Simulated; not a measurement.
# C10: levels of theory, part 2 of 2

Aim: for C10, compare levels of theory; the runs are relaxing the atoms, batch in weak fields and harmonic vibrations.

DFT unrestricted r2SCAN, Gaussian basis cc-pVTZ, and further levels as typed in the inputs. The steps go on from the part before.

## (7) Harmonic vibrations

It takes the final geometry of step 6.

File input.yaml:

```yaml
crystal:
  periodic: [false, false, false]
  atoms:
    - { symbol: C, position_ang: [0.0, 0.0, -5.7565314] }
    - { symbol: C, position_ang: [0.0, 0.0, -4.46843426] }
    - { symbol: C, position_ang: [0.0, 0.0, -3.18152125] }
    - { symbol: C, position_ang: [0.0, 0.0, -1.91270245] }
    - { symbol: C, position_ang: [0.0, 0.0, -0.63523455] }
    - { symbol: C, position_ang: [0.0, 0.0, 0.63523455] }
    - { symbol: C, position_ang: [0.0, 0.0, 1.91270245] }
    - { symbol: C, position_ang: [0.0, 0.0, 3.18152125] }
    - { symbol: C, position_ang: [0.0, 0.0, 4.46843426] }
    - { symbol: C, position_ang: [0.0, 0.0, 5.7565314] }
magnetization:
  spin_polarized: true
  initial_magnetization: 2
basis:
  gaussian: { orbitals: cc-pVTZ }
hamiltonian:
  xc: { name: B3LYP }
phonons: {}
```

The run is started by

```sh
> dft run input.yaml --threads 8 --pin off --max-ram 16384MiB --backend cpu --events-out ev --progress --plain --runs-dir out
```

Output (excerpt; [...] marks lines left out):

```text
Warning: RAYON_NUM_THREADS=8 ignored (pool sized by the plan → 8); use --threads N
[...]
Functional definition: B3LYP
[...]
1640 factors; their error is unknown
[...]
mean field -10359.82091581 eV, -380.7163965173 hartree, gradient 2.7e-5 eV, S^2 2.076723; 2 other end points of the search recorded, 0 dependent functions left out
[...]
reference -10359.82126971 eV, -380.7164095228 hartree; 31, 29 occupied and 269, 271 virtual orbitals, 1640 factors
[...]
1640 factors; their error is unknown
mean field -10359.82091377 eV, -380.7163964422 hartree, gradient 2.0e-6 eV, S^2 2.076723; 0 other end points of the search recorded, 0 dependent functions left out
[...]
reference -10359.82126767 eV, -380.7164094477 hartree; 31, 29 occupied and 269, 271 virtual orbitals, 1640 factors
[...]
1640 factors; their error is unknown
[...]
Atom 2 at     0.000000     0.000000    -3.181521 Å, force    -0.000000    -0.000000    -0.000213 eV/Å
Atom 3 at     0.000000     0.000000    -1.912702 Å, force    -0.000000    -0.000000     0.000110 eV/Å
Atom 4 at     0.000000     0.000000    -0.635235 Å, force    -0.000000     0.000000    -0.000107 eV/Å
Atom 5 at     0.000000     0.000000     0.635235 Å, force     0.000000     0.000000     0.000107 eV/Å
Atom 6 at     0.000000     0.000000     1.912702 Å, force    -0.000000     0.000000    -0.000110 eV/Å
Atom 7 at     0.000000     0.000000     3.181521 Å, force     0.000000     0.000000     0.000213 eV/Å
Atom 8 at     0.000000     0.000000     4.468434 Å, force     0.000000    -0.000000    -0.000037 eV/Å
Atom 9 at     0.000000     0.000000     5.756531 Å, force    -0.000000    -0.000000    -0.000106 eV/Å
Dipole moment:     0.000000    -0.000000     0.000000 e Å
Vibrations: 41.47 41.47 105.53 105.53 183.99 183.99 261.49 261.49 371.36 371.36 415.99 477.92 477.92 526.33 526.33 538.14 538.14 802.89 1162.18 1492.84 1798.43 1986.93 2043.05 2147.41 2176.09 cm⁻¹, zero-point energy 1.180224 eV
```

It took 93 s on 8 threads of Arm Neoverse V2, shared host; peak memory 1.1 GiB.

Harmonic frequencies from the force constants, with rigid motions projected out (i: imaginary):

| mode | cm⁻¹ | IR (km/mol) |
| --- | --- | --- |
| 1 | 41 | 6.6 |
| 2 | 41 | 6.6 |
| 3 | 106 | 0.0 |
| 4 | 106 | 0.0 |
| 5 | 184 | 11.3 |
| 6 | 184 | 11.3 |
| 7 | 262 | 0.0 |
| 8 | 262 | 0.0 |
| 9 | 372 | 2.1 |
| 10 | 372 | 2.1 |
| 11 | 416 | 0.0 |
| 12 | 478 | 0.0 |
| 13 | 478 | 0.0 |
| 14 | 527 | 0.3 |
| 15 | 527 | 0.3 |
| 16 | 538 | 0.0 |
| 17 | 538 | 0.0 |
| 18 | 803 | 1.1 |
| 19 | 1163 | 0.0 |
| 20 | 1494 | 297.1 |
| 21 | 1799 | 0.0 |
| 22 | 1988 | 2188.3 |
| 23 | 2044 | 0.0 |
| 24 | 2148 | 0.0 |
| 25 | 2177 | 3183.9 |

## (8) Relaxing the atoms: unrestricted PBE0, Gaussian basis cc-pVTZ

File input.yaml:

```yaml
relax:
  f_tol: 0.001
  max_steps: 200
crystal:
  periodic: [false, false, false]
  atoms:
    - { symbol: C, position_ang: [0.0, 0.0, -5.7975] }
    - { symbol: C, position_ang: [0.0, 0.0, -4.4975] }
    - { symbol: C, position_ang: [0.0, 0.0, -3.2125] }
    - { symbol: C, position_ang: [0.0, 0.0, -1.9275] }
    - { symbol: C, position_ang: [0.0, 0.0, -0.6425] }
    - { symbol: C, position_ang: [0.0, 0.0, 0.6425] }
    - { symbol: C, position_ang: [0.0, 0.0, 1.9275] }
    - { symbol: C, position_ang: [0.0, 0.0, 3.2125] }
    - { symbol: C, position_ang: [0.0, 0.0, 4.4975] }
    - { symbol: C, position_ang: [0.0, 0.0, 5.7975] }
magnetization:
  spin_polarized: true
  initial_magnetization: 2
basis:
  gaussian: { orbitals: cc-pVTZ }
hamiltonian:
  xc: pbe0
```

The run is started by

```sh
> dft run input.yaml --threads 8 --pin off --max-ram 16384MiB --backend cpu --events-out ev --progress --plain --runs-dir out
```

Output (excerpt; [...] marks lines left out):

```text
Warning: RAYON_NUM_THREADS=8 ignored (pool sized by the plan → 8); use --threads N
[...]
Functional definition: PBE0
[...]
1730 factors; their error is unknown
[...]
mean field -10346.33134577 eV, -380.2206639617 hartree, gradient 1.6e-5 eV, S^2 2.128340; 3 other end points of the search recorded, 0 dependent functions left out
[...]
reference -10346.33138497 eV, -380.2206654025 hartree; 31, 29 occupied and 269, 271 virtual orbitals, 1730 factors
relax step   1: F+E_penalty+E_count = -10346.33134577 eV  Δ(F+E_penalty+E_count) = +0.000e0 eV  max|allowed force component| = 1.015e0 eV/Å  Δτ_max = 0.0000 Å  (74 SCF iters, accepted)
[...]
relax step   4: F+E_penalty+E_count = -10346.36876426 eV  Δ(F+E_penalty+E_count) = -5.856e-6 eV  max|allowed force component| = 1.925e-2 eV/Å  Δτ_max = 0.0004 Å  (41 SCF iters, accepted)
[...]
Total energy: -10346.36880678 eV, -380.2220406284 hartree
Atom 0 at     0.000000    -0.000000    -5.756974 Å, force    -0.000000     0.000000     0.000043 eV/Å
Atom 1 at     0.000000    -0.000000    -4.466785 Å, force     0.000000    -0.000000     0.000063 eV/Å
Atom 2 at     0.000000     0.000000    -3.180819 Å, force     0.000000     0.000000    -0.000180 eV/Å
Atom 3 at    -0.000000     0.000000    -1.911674 Å, force    -0.000000    -0.000000     0.000021 eV/Å
Atom 4 at    -0.000000     0.000000    -0.635301 Å, force    -0.000000    -0.000000     0.000066 eV/Å
Atom 5 at    -0.000000     0.000000     0.635301 Å, force     0.000000    -0.000000    -0.000066 eV/Å
Atom 6 at    -0.000000     0.000000     1.911674 Å, force     0.000000     0.000000    -0.000021 eV/Å
Atom 7 at    -0.000000    -0.000000     3.180819 Å, force     0.000000     0.000000     0.000180 eV/Å
Atom 8 at     0.000000    -0.000000     4.466785 Å, force    -0.000000     0.000000    -0.000063 eV/Å
Atom 9 at     0.000000    -0.000000     5.756974 Å, force     0.000000     0.000000    -0.000043 eV/Å
Dipole moment:     0.000000     0.000000     0.000000 e Å
```

Wall time 30 s (8 threads of Arm Neoverse V2, shared host); peak memory 1.2 GiB.

Relaxation path:

```
step  energy from step 1 (eV)  largest force component (eV/Å)
   1                   0.0000                          1.0147
   2                  -0.0359                          0.2692
   3                  -0.0374                          0.0301
   4                  -0.0374                          0.0192
   5                  -0.0374                          0.0002
```

Step 1 is the start.

Before: Bond lengths: C1–C2 1.300 Å, C2–C3 1.285 Å, C3–C4 1.285 Å, C4–C5 1.285 Å, C5–C6 1.285 Å, C6–C7 1.285 Å, C7–C8 1.285 Å, C8–C9 1.285 Å, C9–C10 1.300 Å. Angles: C1–C2–C3 180.0°, C2–C3–C4 180.0°, C3–C4–C5 180.0°, C4–C5–C6 180.0°, C5–C6–C7 180.0°, C6–C7–C8 180.0°, C7–C8–C9 180.0°, C8–C9–C10 180.0°.

After: Bond lengths: C1–C2 1.290 Å, C2–C3 1.286 Å, C3–C4 1.269 Å, C4–C5 1.276 Å, C5–C6 1.271 Å, C6–C7 1.276 Å, C7–C8 1.269 Å, C8–C9 1.286 Å, C9–C10 1.290 Å. Angles: C1–C2–C3 180.0°, C2–C3–C4 180.0°, C3–C4–C5 180.0°, C4–C5–C6 180.0°, C5–C6–C7 180.0°, C6–C7–C8 180.0°, C7–C8–C9 180.0°, C8–C9–C10 180.0°.

## (9) Batch in weak fields

It takes final geometries of earlier steps.

File input.yaml:

```yaml
magnetization:
  spin_polarized: true
  initial_magnetization: 2
hamiltonian:
  xc: pbe0
batch:
  members: [f0p.yaml, f0m.yaml, f1p.yaml, f1m.yaml, f2p.yaml, f2m.yaml]
output:
  forces: true
# f0m.yaml, one of 6 members:
crystal:
  periodic: [false, false, false]
  atoms:
    - { symbol: C, position_ang: [0.0, 0.0, -5.75697373] }
    - { symbol: C, position_ang: [0.0, 0.0, -4.46678475] }
    - { symbol: C, position_ang: [0.0, 0.0, -3.18081882] }
    - { symbol: C, position_ang: [0.0, 0.0, -1.91167353] }
    - { symbol: C, position_ang: [0.0, 0.0, -0.63530107] }
    - { symbol: C, position_ang: [0.0, 0.0, 0.63530107] }
    - { symbol: C, position_ang: [0.0, 0.0, 1.91167353] }
    - { symbol: C, position_ang: [0.0, 0.0, 3.18081882] }
    - { symbol: C, position_ang: [0.0, 0.0, 4.46678475] }
    - { symbol: C, position_ang: [0.0, 0.0, 5.75697373] }
basis:
  gaussian:
    orbitals: cc-pVTZ
    point_charges:
      - { charge: 2.500062, position_ang: [60.0, 0.0, 0.0] }
      - { charge: -2.500062, position_ang: [-60.0, 0.0, 0.0] }
```

Output (excerpt; [...] marks lines left out):

```text
Warning: RAYON_NUM_THREADS=8 ignored (pool sized by the plan → 8); use --threads N
[...]
[... 1 set-up line as earlier in the session ...]
[...]
Member 5: Total energy: -10346.37019043 eV, -380.2220914767 hartree
Member 5: Atom 0 at     0.000000     0.000000    -5.756974 Å, force    -0.000000     0.000000    -0.051227 eV/Å
Member 5: Atom 1 at     0.000000     0.000000    -4.466785 Å, force     0.000000    -0.000000     0.089589 eV/Å
Member 5: Atom 2 at     0.000000     0.000000    -3.180819 Å, force    -0.000000    -0.000000    -0.055395 eV/Å
Member 5: Atom 3 at     0.000000     0.000000    -1.911674 Å, force    -0.000000     0.000000     0.029286 eV/Å
Member 5: Atom 4 at     0.000000     0.000000    -0.635301 Å, force    -0.000000     0.000000    -0.012369 eV/Å
Member 5: Atom 5 at     0.000000     0.000000     0.635301 Å, force     0.000000    -0.000000    -0.012846 eV/Å
[...]
Member 3: Atom 1 at     0.000000     0.000000    -4.466785 Å, force     0.000000    -0.002666     0.000055 eV/Å
Member 3: Atom 2 at     0.000000     0.000000    -3.180819 Å, force    -0.000000    -0.002729    -0.000175 eV/Å
Member 3: Atom 3 at     0.000000     0.000000    -1.911674 Å, force    -0.000000     0.000442     0.000019 eV/Å
Member 3: Atom 4 at     0.000000     0.000000    -0.635301 Å, force    -0.000000    -0.000902     0.000072 eV/Å
Member 3: Atom 5 at     0.000000     0.000000     0.635301 Å, force     0.000000    -0.000902    -0.000074 eV/Å
Member 3: Atom 6 at     0.000000     0.000000     1.911674 Å, force     0.000000     0.000442    -0.000017 eV/Å
Member 3: Atom 7 at     0.000000     0.000000     3.180819 Å, force    -0.000000    -0.002729     0.000176 eV/Å
Member 3: Atom 8 at     0.000000     0.000000     4.466785 Å, force    -0.000000    -0.002665    -0.000056 eV/Å
Member 3: Atom 9 at     0.000000     0.000000     5.756974 Å, force     0.000000     0.005807    -0.000040 eV/Å
Member 3: Dipole moment:     0.000000    -0.010887     0.000001 e Å
```

Run time: 51 s. Hardware: 8 threads of Arm Neoverse V2, shared host; peak memory 3.8 GiB.

## (10) Harmonic vibrations

It takes the final geometry of step 9.

File input.yaml:

```yaml
crystal:
  periodic: [false, false, false]
  atoms:
    - { symbol: C, position_ang: [0.0, 0.0, -5.75697373] }
    - { symbol: C, position_ang: [0.0, 0.0, -4.46678475] }
    - { symbol: C, position_ang: [0.0, 0.0, -3.18081882] }
    - { symbol: C, position_ang: [0.0, 0.0, -1.91167353] }
    - { symbol: C, position_ang: [0.0, 0.0, -0.63530107] }
    - { symbol: C, position_ang: [0.0, 0.0, 0.63530107] }
    - { symbol: C, position_ang: [0.0, 0.0, 1.91167353] }
    - { symbol: C, position_ang: [0.0, 0.0, 3.18081882] }
    - { symbol: C, position_ang: [0.0, 0.0, 4.46678475] }
    - { symbol: C, position_ang: [0.0, 0.0, 5.75697373] }
magnetization:
  spin_polarized: true
  initial_magnetization: 2
basis:
  gaussian: { orbitals: cc-pVTZ }
hamiltonian:
  xc: pbe0
phonons: {}
```

The run is started by

```sh
> dft run input.yaml --threads 8 --pin off --max-ram 16384MiB --backend cpu --events-out ev --progress --plain --runs-dir out
```

Output (excerpt; [...] marks lines left out):

```text
Warning: RAYON_NUM_THREADS=8 ignored (pool sized by the plan → 8); use --threads N
[...]
[... 1 set-up line as earlier in the session ...]
[...]
1730 factors; their error is unknown
[...]
mean field -10346.36876768 eV, -380.2220391916 hartree, gradient 2.7e-5 eV, S^2 2.121606; 3 other end points of the search recorded, 0 dependent functions left out
[...]
reference -10346.36880678 eV, -380.2220406284 hartree; 31, 29 occupied and 269, 271 virtual orbitals, 1730 factors
[...]
1730 factors; their error is unknown
mean field -10346.36876572 eV, -380.2220391197 hartree, gradient 1.5e-6 eV, S^2 2.121606; 0 other end points of the search recorded, 0 dependent functions left out
[...]
reference -10346.36880482 eV, -380.2220405565 hartree; 31, 29 occupied and 269, 271 virtual orbitals, 1730 factors
[...]
1730 factors; their error is unknown
[...]
Atom 2 at     0.000000     0.000000    -3.180819 Å, force    -0.000000     0.000000    -0.000173 eV/Å
Atom 3 at     0.000000     0.000000    -1.911674 Å, force    -0.000000    -0.000000     0.000013 eV/Å
Atom 4 at     0.000000     0.000000    -0.635301 Å, force    -0.000000    -0.000000     0.000074 eV/Å
Atom 5 at     0.000000     0.000000     0.635301 Å, force     0.000000    -0.000000    -0.000074 eV/Å
Atom 6 at     0.000000     0.000000     1.911674 Å, force     0.000000     0.000000    -0.000013 eV/Å
Atom 7 at     0.000000     0.000000     3.180819 Å, force    -0.000000    -0.000000     0.000173 eV/Å
Atom 8 at     0.000000     0.000000     4.466785 Å, force    -0.000000     0.000000    -0.000055 eV/Å
Atom 9 at     0.000000     0.000000     5.756974 Å, force     0.000000     0.000000    -0.000047 eV/Å
Dipole moment:     0.000000     0.000000    -0.000000 e Å
Vibrations: 41.54 41.54 104.84 104.84 181.64 181.64 259.29 259.29 371.79 371.79 419.22 480.76 480.76 528.19 528.19 540.15 540.15 808.74 1170.44 1502.70 1808.04 2001.41 2080.17 2170.18 2203.97 cm⁻¹, zero-point energy 1.189088 eV
```

It took 94 s on 8 threads of Arm Neoverse V2, shared host; peak memory 1.1 GiB.

Harmonic frequencies from the force constants, with rigid motions projected out (i: imaginary):

| mode | cm⁻¹ | IR (km/mol) |
| --- | --- | --- |
| 1 | 42 | 6.5 |
| 2 | 42 | 6.5 |
| 3 | 105 | 0.0 |
| 4 | 105 | 0.0 |
| 5 | 182 | 11.3 |
| 6 | 182 | 11.2 |
| 7 | 259 | 0.0 |
| 8 | 259 | 0.0 |
| 9 | 372 | 2.0 |
| 10 | 372 | 2.0 |
| 11 | 419 | 0.0 |
| 12 | 481 | 0.0 |
| 13 | 481 | 0.0 |
| 14 | 528 | 0.3 |
| 15 | 528 | 0.3 |
| 16 | 540 | 0.0 |
| 17 | 540 | 0.0 |
| 18 | 809 | 1.8 |
| 19 | 1171 | 0.0 |
| 20 | 1503 | 350.2 |
| 21 | 1809 | 0.0 |
| 22 | 2002 | 2396.7 |
| 23 | 2081 | 0.0 |
| 24 | 2171 | 0.0 |
| 25 | 2205 | 3205.0 |

## (11) Summary of results

The summary covers parts 1 to 2.

```
step                                        level  energy above the lowest (eV)  charge  2S+1 typed  ⟨S²⟩  dipole (D)     time
   2  unrestricted r2SCAN, Gaussian basis cc-pVTZ                         0.000       0           3  2.05        0.00  1.7 min
   4  unrestricted r2SCAN, Gaussian basis cc-pVTZ                         0.000       0           3  2.05        0.00  1.8 min
   5   unrestricted B3LYP, Gaussian basis cc-pVTZ                         0.000       0           3  2.08        0.00     34 s
   7   unrestricted B3LYP, Gaussian basis cc-pVTZ                         0.000       0           3  2.08        0.00     93 s
   8    unrestricted PBE0, Gaussian basis cc-pVTZ                         0.000       0           3  2.12        0.00     30 s
  10    unrestricted PBE0, Gaussian basis cc-pVTZ                         0.000       0           3  2.12        0.00     94 s
```

Energies compare only among runs of one formula, size, charge, level and basis; each such set counts from its lowest member.

| quantity | value |
| --- | --- |
| mean polarisability (step 3) | 37.67 Å³ |
| harmonic frequencies (step 4) | 41 to 2186 cm⁻¹ |
| zero-point energy (step 4) | 1.166 eV |
| mean polarisability (step 6) | 37.50 Å³ |
| harmonic frequencies (step 7) | 41 to 2177 cm⁻¹ |
| zero-point energy (step 7) | 1.181 eV |
| mean polarisability (step 9) | 38.15 Å³ |
| harmonic frequencies (step 10) | 42 to 2205 cm⁻¹ |
| zero-point energy (step 10) | 1.190 eV |

**Reading.** In step 4 all modes are real: a minimum. In step 7 all modes are real: a minimum. In step 10 all modes are real: a minimum.
